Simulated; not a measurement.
# NbTe4Mo: a trial structure relaxed, part 4 of 4

The task: take a trial cell of NbTe4Mo to zero force and stress.

DFT PBE, scalar-relativistic, plane waves, PAW. The steps go on from the part before.

## (6) Relaxing again on a mesh for the new cell

File input.yaml:

```yaml
crystal:
  lattice:
    - [3.6163323709, 0.0, 0.0]
    - [-1.8081661855, 3.1318357017, 0.0]
    - [0.0, 0.0, 17.1563228465]
  atoms:
    - { symbol: Nb, position: [0.0, 0.0, 0.5], spin: 0.39 }
    - { symbol: Te, position: [0.3333333333, 0.6666666667, 0.3905100749] }
    - { symbol: Te, position: [0.3333333333, 0.6666666667, 0.8958791855] }
    - { symbol: Te, position: [0.3333333333, 0.6666666667, 0.1041208145] }
    - { symbol: Te, position: [0.3333333333, 0.6666666667, 0.6094899251] }
    - { symbol: Mo, position: [0.0, 0.0, 0.0] }
basis:
  ecutwfc: 420
kpoints:
  mp_grid: { grid: [12, 12, 4] }
hamiltonian:
  xc: pbe
scf:
  occupations: { method: gaussian, width: 0.1 }
output:
  forces: true
  stress: true
  eigenvalues: true
  populations: true
magnetization:
  spin_polarized: true
relax:
  adjacent_minimum: "off"
  f_tol: 0.01
  max_steps: 80
  cell: { stress_tol: 0.05 }
```

Launch:

```bash
$ dft run input.yaml --threads 1 --pin off --max-ram 2560MiB --backend cpu --events-out ev --progress --plain --runs-dir out
```

The program printed:

```text
Warning: RAYON_NUM_THREADS=1 ignored (pool sized by the plan → 1); use --threads N
Engine: dft, aarch64-unknown-linux-gnu
Pseudopotentials: kind: paw
Pseudopotential: Nb, paw, valence charge 13, recommended cutoff 420 eV (normal), Nb.paw
Pseudopotential: Te, paw, valence charge 16, recommended cutoff 420 eV (normal), Te.paw
Pseudopotential: Mo, paw, valence charge 14, recommended cutoff 420 eV (normal), Mo.paw
Functional definition: PBE
  parameter kappa = 0.804
  parameter beta = 0.06672455060314922
  exchange = pbe_x(kappa = kappa, mu = beta*pi^2/3)
  correlation = pbe_c(beta = beta)
Crystal: 6 atoms, lattice volume = 194.308 Å³
Basis set: ecut = 420 eV, 3729 PW (Γ), exchange–correlation on 50×50×240 points (8 copies of the dense FFT grid, shifted against one another)
Bands: 55, of which v1, the nominal top of the filled ones, is band 46 counted from 1 (45 counted from 0)
Symmetry: 12 space group operations
Space group: P-6m2 (ITA 187), of the structure as read, at distance tolerance 5.8e-5 Å
Magnetic group: BNS 187.209 (UNI 1439), of the structure as read, at distance tolerance 5.8e-5 Å
k-points: 57 of 576 (time reversal used)
Non-local potential: Nb, projectors of the file, l = 0: 3, l = 1: 2, l = 2: 2, l = 3: 1
Non-local potential: Te, projectors of the file, l = 0: 2, l = 1: 2, l = 2: 2, l = 3: 2
Non-local potential: Mo, projectors of the file, l = 0: 3, l = 1: 2, l = 2: 2, l = 3: 1
PAW form: soft (Blöchl's): semilocal exchange-correlation on the pseudo side does not see the compensation charge
PAW one-centre angular grid: Nb, 590 points (default); XC on 64 Gauss nodes
PAW one-centre angular grid: Te, 590 points (default); XC on 64 Gauss nodes
PAW one-centre angular grid: Mo, 590 points (default); XC on 64 Gauss nodes
Starting moments: Σ|m| = 0.39 μB on 1 of 6 sites
Initial wavefunctions: pseudopotential atomic-orbital guess
Functional: x = pbe(κ = 0.804, μ = 0.2195149727645171), c = pbe(β = 0.06672455060314922)
SCF iter   1: F=—  HF=-37432.660462 eV  |F-HF|=—  |Δ(HF+E_count)|=         —  Δρ=2.72e-2 (↑2.62e-2 ↓2.72e-2)  dr2=3.99e1  dr2_m=1.17e-2  M=0.001 μB ∫|m|=0.230 μB  β_m=0.30  ethr=3.10e-3  ⟨swp⟩=7.9  Hψ=24391  notcnv=0
Mixer restart at iter 1: flushing history
preconditioner: auto → Resta (q_TF=auto, 2.404 Å⁻¹)  ε∞=5.7  [insulator: Δε(μ)=0.126 eV  Ē_g=7.247 eV  σ=0.100 eV  W_gap=0.51  n_scr=54 (ndim 8)  ℏωp=15.8 eV  f_vac=0.192  D(μ)=3.61/eV (n_scr^D=10)  ε∞_Penn≈5.7]
spin=Collinear: Resta preconditioning applied to the charge; magnetization (m = ρ↑ − ρ↓) channel mixes plain (no charge-response kernel on spin).
SCF iter   2: F=—  HF=-37431.218601 eV  |F-HF|=—  |Δ(HF+E_count)|=    1.44e0  Δρ=2.15e-2 (↑2.15e-2 ↓2.09e-2)  dr2=4.35e1  dr2_m=1.85e-3  M=0.200 μB ∫|m|=0.249 μB  β_m=0.17  ethr=3.10e-3  ⟨swp⟩=3.2  Hψ=12620  notcnv=0  defer=300
preconditioner: auto → none  [metal: Δε(μ)=0.030 eV  Ē_g=6.932 eV  σ=0.100 eV  W_gap=0.17  n_scr=54 (ndim 8)  ℏωp=15.8 eV  f_vac=0.193  D(μ)=6.78/eV (n_scr^D=66)]
SCF iter   3: F=—  HF=-37430.317238 eV  |F-HF|=—  |Δ(HF+E_count)|=   9.01e-1  Δρ=1.15e-2 (↑1.15e-2 ↓1.13e-2)  dr2=1.24e0  dr2_m=1.65e-3  M=0.288 μB ∫|m|=0.302 μB  β_m=0.22  ethr=3.10e-3  ⟨swp⟩=3.0  Hψ=9861  notcnv=0  defer=157
SCF iter   4: F=—  HF=-37430.254151 eV  |F-HF|=—  |Δ(HF+E_count)|=   6.31e-2  Δρ=6.66e-3 (↑6.64e-3 ↓6.66e-3)  dr2=1.47e0  dr2_m=8.44e-4  M=0.278 μB ∫|m|=0.292 μB  β_m=0.22  ethr=1.37e-3  ⟨swp⟩=2.3  Hψ=9029  notcnv=0  defer=214
SCF iter   5: F=—  HF=-37430.165146 eV  |F-HF|=—  |Δ(HF+E_count)|=   8.90e-2  Δρ=3.83e-3 (↑3.75e-3 ↓3.83e-3)  dr2=8.92e-2  dr2_m=6.12e-4  M=0.299 μB ∫|m|=0.309 μB  β_m=0.27  ethr=1.37e-3  ⟨swp⟩=2.0  Hψ=7926  notcnv=0  defer=214
SCF iter   6: F=—  HF=-37430.181013 eV  |F-HF|=—  |Δ(HF+E_count)|=         —  Δρ=1.83e-3 (↑1.66e-3 ↓1.83e-3)  dr2=2.28e-2  dr2_m=3.15e-4  M=0.313 μB ∫|m|=0.320 μB  β_m=0.27  ethr=9.81e-5  ⟨swp⟩=2.5  Hψ=9626  notcnv=0  defer=162
SCF iter   7: F=—  HF=-37430.185881 eV  |F-HF|=—  |Δ(HF+E_count)|=   4.87e-3  Δρ=1.21e-3 (↑9.77e-4 ↓1.21e-3)  dr2=1.46e-2  dr2_m=3.17e-4  M=0.334 μB ∫|m|=0.341 μB  β_m=0.41  ethr=2.50e-5  ⟨swp⟩=1.1  Hψ=6284  notcnv=0  defer=173
SCF iter   8: F=—  HF=-37430.189216 eV  |F-HF|=—  |Δ(HF+E_count)|=   3.34e-3  Δρ=6.96e-4 (↑5.06e-4 ↓6.96e-4)  dr2=8.63e-3  dr2_m=4.91e-4  M=0.388 μB ∫|m|=0.395 μB  β_m=0.57  ethr=1.60e-5  ⟨swp⟩=2.0  Hψ=7054  notcnv=0  defer=176
SCF iter   9: F=—  HF=-37430.188969 eV  |F-HF|=—  |Δ(HF+E_count)|=   2.48e-4  Δρ=6.23e-4 (↑4.10e-4 ↓6.23e-4)  dr2=5.73e-3  dr2_m=4.15e-4  M=0.449 μB ∫|m|=0.455 μB  β_m=0.58  ethr=9.49e-6  ⟨swp⟩=1.8  Hψ=6675  notcnv=0  defer=176
SCF iter  10: F=—  HF=-37430.188796 eV  |F-HF|=—  |Δ(HF+E_count)|=   1.73e-4  Δρ=2.87e-4 (↑2.87e-4 ↓2.80e-4)  dr2=9.60e-4  dr2_m=1.05e-4  M=0.541 μB ∫|m|=0.550 μB  β_m=0.62  ethr=6.30e-6  ⟨swp⟩=2.0  Hψ=8498  notcnv=0  defer=176
SCF iter  11: F=—  HF=-37430.188664 eV  |F-HF|=—  |Δ(HF+E_count)|=   1.32e-4  Δρ=2.66e-4 (↑2.05e-4 ↓2.66e-4)  dr2=9.82e-4  dr2_m=8.17e-5  M=0.617 μB ∫|m|=0.630 μB  β_m=0.61  ethr=1.06e-6  ⟨swp⟩=2.5  Hψ=12328  notcnv=0  defer=172
SCF iter  12: F=—  HF=-37430.188624 eV  |F-HF|=—  |Δ(HF+E_count)|=   4.04e-5  Δρ=6.57e-5 (↑6.57e-5 ↓6.12e-5)  dr2=2.19e-5  dr2_m=5.93e-6  M=0.595 μB ∫|m|=0.607 μB  β_m=0.70  ethr=1.06e-6  ⟨swp⟩=2.0  Hψ=8403  notcnv=0  defer=163
SCF iter  13: F=—  HF=-37430.188636 eV  |F-HF|=—  |Δ(HF+E_count)|=   1.18e-5  Δρ=4.33e-5 (↑4.33e-5 ↓3.44e-5)  dr2=2.95e-5  dr2_m=1.37e-6  M=0.594 μB ∫|m|=0.606 μB  β_m=0.70  ethr=2.41e-8  ⟨swp⟩=2.0  Hψ=11362  notcnv=0  defer=163
SCF iter  14: F=—  HF=-37430.188641 eV  |F-HF|=—  |Δ(HF+E_count)|=   5.45e-6  Δρ=4.04e-5 (↑3.92e-5 ↓4.04e-5)  dr2=3.89e-5  dr2_m=5.67e-7  M=0.597 μB ∫|m|=0.611 μB  β_m=0.49  ethr=2.41e-8  ⟨swp⟩=2.0  Hψ=8369  notcnv=0  defer=163
SCF iter  15: F=—  HF=-37430.188640 eV  |F-HF|=—  |Δ(HF+E_count)|=   1.09e-6  Δρ=3.12e-5 (↑2.93e-5 ↓3.12e-5)  dr2=2.90e-5  dr2_m=5.92e-7  M=0.598 μB ∫|m|=0.612 μB  β_m=0.74  ethr=2.41e-8  ⟨swp⟩=1.1  Hψ=6276  notcnv=0  defer=163
SCF iter  16: F=—  HF=-37430.188637 eV  |F-HF|=—  |Δ(HF+E_count)|=   2.71e-6  Δρ=1.79e-5 (↑1.60e-5 ↓1.79e-5)  dr2=8.43e-6  dr2_m=2.57e-7  M=0.598 μB ∫|m|=0.611 μB  β_m=0.87  ethr=2.41e-8  ⟨swp⟩=1.1  Hψ=6278  notcnv=0  defer=163
SCF iter  17: F=—  HF=-37430.188636 eV  |F-HF|=—  |Δ(HF+E_count)|=   1.14e-6  Δρ=3.53e-6 (↑3.53e-6 ↓3.26e-6)  dr2=3.92e-7  dr2_m=5.71e-9  M=0.597 μB ∫|m|=0.610 μB  β_m=0.78  ethr=9.26e-9  ⟨swp⟩=1.8  Hψ=6836  notcnv=0  defer=163
SCF iter  18: F=—  HF=-37430.188636 eV  |F-HF|=—  |Δ(HF+E_count)|=   7.29e-8  Δρ=7.74e-7 (↑7.74e-7 ↓5.00e-7)  dr2=4.41e-9  dr2_m=2.66e-10  M=0.596 μB ∫|m|=0.610 μB  β_m=0.66  ethr=4.30e-10  ⟨swp⟩=2.0  Hψ=8401  notcnv=0  defer=163
SCF iter  19: F=-37430.188636 eV  HF=-37430.188636 eV  |F-HF|=1.56e-9  |Δ(HF+E_count)|=   1.03e-9  Δρ=2.74e-7 (↑2.24e-7 ↓2.74e-7)  dr2=1.77e-9  dr2_m=2.98e-11  M=0.596 μB ∫|m|=0.610 μB  ethr=4.85e-12  ⟨swp⟩=10.0  Hψ=24171  notcnv=0
SCF 1 converged in 19 iterations: F = -37430.188636 eV  dr2 = 1.77e-9
relax step   1: F+E_penalty+E_count = -37430.18863609 eV  Δ(F+E_penalty+E_count) = +0.000e0 eV  max|allowed force component| = 9.862e-3 eV/Å  Δτ_max = 0.0000 Å  P = -0.004 GPa  Ω = 194.308 Å³  (19 SCF iters, dr2 threshold 1.00e-7 eV, accepted)
Initial density: handed on by an earlier stage of this run
Starting moments: Σ|m| = 0.39 μB on 1 of 6 sites; this step starts from the density that it was given
Initial wavefunctions: pseudopotential atomic-orbital guess (no wavefunctions were taken with the density)
iter 1 solved again at ethr=1.73e-7 eV; its pass at ethr=3.10e-3 eV (dr2=1.57e-4 eV) is discarded
SCF iter   1: F=—  HF=-37430.188593 eV  |F-HF|=—  |Δ(HF+E_count)|=         —  Δρ=3.23e-7 (↑3.01e-7 ↓3.23e-7)  dr2=1.36e-9  dr2_m=4.55e-11  M=0.596 μB ∫|m|=0.610 μB  β_m=0.65  ethr=1.73e-7  ⟨swp⟩=4.1  Hψ=41966  notcnv=0
eigensolver tolerance schedule: the retry pair's looser diagonalisation over-reported the residual by 115851.45 of it (diagonalisation noise at an unbounded share of the residual, at the tolerance the schedule requests for it); recorded, not acted on — ethr = c·dr2/N_el stays at c = 1.0e-1
preconditioner: auto → none  [metal: Δε(μ)=0.017 eV  Ē_g=6.917 eV  σ=0.100 eV  W_gap=0.09  n_scr=16 (ndim 8)  ℏωp=15.8 eV  f_vac=0.207  D(μ)=2.65/eV (n_scr^D=8)]
SCF iter   2: F=—  HF=-37430.188636 eV  |F-HF|=—  |Δ(HF+E_count)|=   4.27e-5  Δρ=6.45e-7 (↑6.45e-7 ↓6.06e-7)  dr2=1.69e-8  dr2_m=2.70e-11  M=0.596 μB ∫|m|=0.610 μB  β_m=0.30  ethr=1.49e-12  ⟨swp⟩=4.0  Hψ=18010  notcnv=0
SCF iter   3: F=—  HF=-37430.188636 eV  |F-HF|=—  |Δ(HF+E_count)|=   1.93e-9  Δρ=2.16e-7 (↑2.16e-7 ↓2.10e-7)  dr2=7.02e-10  dr2_m=3.60e-11  M=0.596 μB ∫|m|=0.610 μB  β_m=0.22  ethr=1.49e-12  ⟨swp⟩=2.7  Hψ=10316  notcnv=0
SCF iter   4: F=—  HF=-37430.188636 eV  |F-HF|=—  |Δ(HF+E_count)|=  6.55e-11  Δρ=1.66e-7 (↑1.59e-7 ↓1.66e-7)  dr2=6.75e-11  dr2_m=3.38e-11  M=0.596 μB ∫|m|=0.610 μB  β_m=0.61  ethr=1.00e-12  ⟨swp⟩=1.9  Hψ=6522  notcnv=0
SCF iter   5: F=-37430.188636 eV  HF=-37430.188636 eV  |F-HF|=7.28e-12  |Δ(HF+E_count)|=  5.82e-11  Δρ=1.03e-7 (↑1.03e-7 ↓8.00e-8)  dr2=5.41e-11  dr2_m=1.04e-11  M=0.596 μB ∫|m|=0.610 μB  ethr=1.00e-12  ⟨swp⟩=5.5  Hψ=23534  notcnv=0
SCF 2 converged in 5 iterations: F = -37430.188636 eV  dr2 = 5.41e-11
relax step   2: F+E_penalty+E_count = -37430.18863609 eV  Δ(F+E_penalty+E_count) = -1.564e-9 eV  max|allowed force component| = 9.871e-3 eV/Å  Δτ_max = 0.0000 Å  P = -0.004 GPa  Ω = 194.308 Å³  stress off target by 4.15e-2 GPa  SCF on the basis re-selected at this cell (its energy is not comparable with the rows above)  (5 SCF iters)
basis re-selected at this cell: Δ(F+E_penalty+E_count) = -1.564e-9 eV, ΔP = -0.000 GPa vs the last step (what re-selecting the basis moved, of the pressure what is left beyond the Pulay correction that the steps carried, after the strain that the cell walked since its last selection, with what the two solves' SCF thresholds leave and, on support functions, any second-order correction that the steps lacked; it is no measure of the basis error at this ecutwfc). This SCF's stress stands 4.15e-2 GPa from its target on what of the cell is left free (relax.cell.stress_tol is 5.00e-2 GPa) and its largest allowed force component is 9.87e-3 eV/Å (relax.f_tol is 1.00e-2 eV/Å): within both
SCF converged after 5 iterations
Magnetization: 0.5965 μB (45.7982 up, 45.2018 down)
Absolute magnetization: 0.6103 μB (∫|ρ↑−ρ↓|, with the PAW one-centre terms)
Spin contamination: 0.0053 ħ² per cell (⟨S²⟩ above its minimum at these occupations)
Per-site moments (μB) at R_I (Å): [(0.350302480861989, 1.1585185954215937), (0.017657959448238197, 1.1585185954215937), (0.0008348225862669211, 1.1334568216821093), (0.0008348225862671994, 1.1334568216821082), (0.017657959448238437, 1.1585185954215937), (0.0013150653107824822, 1.1334568216821082)]
Free energy (F): -37430.188636 eV
Harris-Foulkes:  -37430.188636 eV  (|F-HF|=7.28e-12)
Internal energy: -37430.175385 eV  (E = F + TS)
E sigma→0 (E₀):  -37430.182011 eV
Entropy (-TS):   -0.013251 eV (-2.209 meV/atom)
Fermi energy:    8.460919 eV
--- Per-component energies (eV) ---
  E_band       = -1461.424043
  E_kinetic    = 1556.588452
  E_local      = -11547.967841  (includes V_loc(G=0)·N_el)
  E_nonlocal   = -976.529341
  E_hartree    = 6068.604057
  E_xc         = -855.349960
  E_vxc        = -857.427582  (∫ρ·V_xc dr)
  E_paw        = -24925.567290  (= ΣΔE_a)
  E_vpaw       = -1773.295001  (= ΣTr[D̂ρ^β])
  E_aug_tail   = -0.000723  (compensation charges beyond the density's cutoff)
  E_ewald      = -6749.952740
  E_smearing   = -0.013251  (= −TS)
  E_closure    = -0.000000  (closes the sum)
  Σ components = -37430.188636   (vs F -37430.188636, Δ=0.00e0)
--- Forces (eV/Å), atoms counted from 1 ---
  atom   1  Nb    -0.00000000     0.00000000     0.00000000
  atom   2  Te     0.00000000     0.00000000     0.00987054
  atom   3  Te     0.00000000     0.00000000     0.00438921
  atom   4  Te     0.00000000     0.00000000    -0.00438921
  atom   5  Te     0.00000000     0.00000000    -0.00987054
  atom   6  Mo    -0.00000000    -0.00000000     0.00000000
  max |Σ_I F_I| component: 3.47e-17 eV/Å
--- Stress (GPa, compression-positive) ---
        0.015349       0.000000       0.000000
        0.000000       0.015349       0.000000
        0.000000       0.000000      -0.041538
  P = ⅓ Tr σ = -0.0036 GPa (-0.036 kbar)
--- Band table (eV; the first three rows and the last of 114) ---
  k-point 0 ↑: bands = ["-52.3544", "-46.5514", "-28.1032", "-28.1032", "-28.0924", "-28.0924", "-28.0377", "-28.0377", "-28.0270", "-28.0270", "-28.0131", "-28.0034", "-27.8226", "-27.8226", "-27.8204", "-27.8204", "-27.7702", "-27.7702", "-27.7668", "-27.7668", "-27.7537", "-27.7481", "-26.4643", "-26.3846", "-26.3846", "-22.6242", "-22.5995", "-22.5995", "-3.9957", "-3.7064", "-3.0297", "-2.8669", "3.5511", "3.7878", "6.5317", "6.6448", "6.6448", "7.1671", "7.1842", "7.1842", "7.4187", "7.4187", "8.0097", "8.1061", "8.1061", "8.4062", "11.2482", "11.2482", "11.5269", "11.5269", "11.5332", "11.5332", "11.7159", "11.7159", "12.9169"]
  k-point 1 ↑: bands = ["-52.3544", "-46.5514", "-28.1032", "-28.1032", "-28.0924", "-28.0924", "-28.0377", "-28.0377", "-28.0270", "-28.0270", "-28.0131", "-28.0034", "-27.8226", "-27.8226", "-27.8204", "-27.8204", "-27.7702", "-27.7702", "-27.7668", "-27.7668", "-27.7537", "-27.7481", "-26.4643", "-26.3846", "-26.3846", "-22.6242", "-22.5995", "-22.5995", "-3.9956", "-3.7066", "-3.0289", "-2.8677", "3.5689", "3.7654", "6.6082", "6.6448", "6.6448", "7.0534", "7.1842", "7.1842", "7.4187", "7.4187", "8.0686", "8.1061", "8.1061", "8.3885", "11.2483", "11.2483", "11.5220", "11.5220", "11.5383", "11.5383", "11.7156", "11.7156", "13.0288"]
  k-point 2 ↑: bands = ["-52.3544", "-46.5514", "-28.1032", "-28.1032", "-28.0924", "-28.0924", "-28.0377", "-28.0377", "-28.0270", "-28.0270", "-28.0131", "-28.0034", "-27.8226", "-27.8226", "-27.8204", "-27.8204", "-27.7702", "-27.7702", "-27.7668", "-27.7668", "-27.7536", "-27.7481", "-26.4643", "-26.3846", "-26.3846", "-22.6242", "-22.5995", "-22.5995", "-3.9955", "-3.7069", "-3.0280", "-2.8684", "3.5918", "3.7379", "6.6448", "6.6448", "6.7642", "6.8659", "7.1842", "7.1842", "7.4187", "7.4187", "8.1061", "8.1061", "8.1274", "8.3652", "11.2483", "11.2483", "11.5192", "11.5192", "11.5413", "11.5413", "11.7154", "11.7154", "13.3226"]
  k-point 56 ↓: bands = ["-52.3467", "-46.3002", "-28.1046", "-28.0880", "-28.0836", "-28.0832", "-28.0543", "-28.0430", "-28.0314", "-28.0308", "-28.0077", "-27.9940", "-27.8137", "-27.8094", "-27.8089", "-27.8087", "-27.7734", "-27.7707", "-27.7674", "-27.7669", "-27.7428", "-27.7361", "-26.4740", "-26.4359", "-26.4022", "-22.4432", "-22.4166", "-22.3043", "-1.9867", "-1.6895", "-1.6294", "-1.4991", "4.0821", "4.2053", "4.4378", "4.5932", "4.7501", "5.0631", "5.4627", "5.6184", "5.8347", "5.8355", "6.7694", "6.9779", "8.3535", "9.1316", "9.3016", "10.3539", "10.5540", "10.7506", "10.8875", "11.6443", "12.2518", "12.9357", "13.3784"]
--- Relaxed structure (1 steps of the walk, 1 accepted, 1 SCFs on fresh bases) ---
  F+E_penalty+E_count = -37430.18863609 eV   max|allowed force component| = 9.871e-3 eV/Å   (the final SCF, on the basis selected at the relaxed cell)
  cell:  # Å, volume = 194.3084 Å³
    - [3.6163323708841757, 2.8867454758440786e-11, 0.0]
    - [-1.8081661854670878, 3.131835701699271, 0.0]
    - [0.0, 0.0, 17.1563228465]
  atoms:
    - { symbol: Nb, position: [0.0, -2.8783559898885975e-17, 0.4999999999999999] }
    - { symbol: Te, position: [0.3333333333333333, 0.6666666666666665, 0.3905100748999999] }
    - { symbol: Te, position: [0.3333333333333333, 0.6666666666666665, 0.8958791854999998] }
    - { symbol: Te, position: [0.3333333333333333, 0.6666666666666665, 0.10412081449999998] }
    - { symbol: Te, position: [0.3333333333333333, 0.6666666666666665, 0.6094899250999999] }
    - { symbol: Mo, position: [0.0, -2.8783559898885975e-17, 0.0] }
--- Löwdin populations: 6 sites ---
  site symbol       q [e]    m [muB]
     0     Nb     12.9423     0.5255
     1     Te     15.9407     0.0274
     2     Te     15.8952     0.0010
     3     Te     15.8952     0.0010
     4     Te     15.9407     0.0274
     5     Mo     14.0131     0.0015
  spilling = 0.004096 (of n_electrons = 91.000000)
```

Run time: 6.4 min. Hardware: 1 thread of Arm Neoverse V1, shared host; peak memory 1 GiB.

Step by step:

```
step  E - E(step 1) (eV/cell)  largest force component (eV/Å)  pressure (GPa)  volume (Å³)
   1                   0.0000                          0.0099            0.00       194.31
   2                   0.0000                          0.0099            0.00       194.31
```

Step 1 is the start. Step 2 repeats the geometry before it on a plane-wave basis chosen anew for that cell, so its energy need not be comparable with the rows above.

|  | before | after | change |
| --- | --- | --- | --- |
| a (Å) | 3.616 | 3.616 | 0.0 % |
| b (Å) | 3.616 | 3.616 | 0.0 % |
| c (Å) | 17.156 | 17.156 | 0.0 % |
| volume (Å³/atom) | 32.38 | 32.38 | 0.0 % |
| shortest distance (Å) | 2.748 | 2.748 | 0.0 % |
| space group (0.01 Å) | P-6m2 | P-6m2 | same |

The run keeps the 12 symmetry operations of the start, so it could not have lowered the symmetry.

Site by site:

```tsv
atom	moment in the atom's sphere (μB)	Löwdin electrons
Nb1	0.35	12.94
Te2	0.02	15.94
Te3	0.00	15.90
Te4	0.00	15.90
Te5	0.02	15.94
Mo6	0.00	14.01
```

The Löwdin counts miss 0.37 of the 91 electrons, which the atomic orbitals do not span, so they are no charges.

## (7) Outcome

The summary covers parts 1 to 4. Changes of volume or cell count from the first structure of part 1.

| quantity | value |
| --- | --- |
| symmetry at the end (tolerance 0.05 Å) | space group P-6m2 (No. 187) |
| conventional cell | a = 3.616 Å, b = 3.616 Å, c = 17.156 Å, α = 90.00°, β = 90.00°, γ = 120.00° |
| volume | 32.38 Å³/atom |
| energy over the elements | -0.34 eV/atom |
| gap on the mesh | none (metal) |
| total moment | 0.60 μB/cell |

The space group P-6m2 (No. 187) is kept, and the volume per atom grows by 12.7 % from the first guess. It lies below the elements, which doesn't yet make it stable: competing phases were not computed in this session. No finished test with a distortion of lower symmetry is shown, so the end may be a saddle point. The runs treat Te without spin-orbit coupling. Layers here are held mostly by dispersion, which this level lacks, so their spacing and the stiffness across them are unreliable there. Where forces pass 15 eV/Å atoms stand far too close, the PAW spheres overlap strongly and those numbers are rough. Other magnetic orders were not searched.
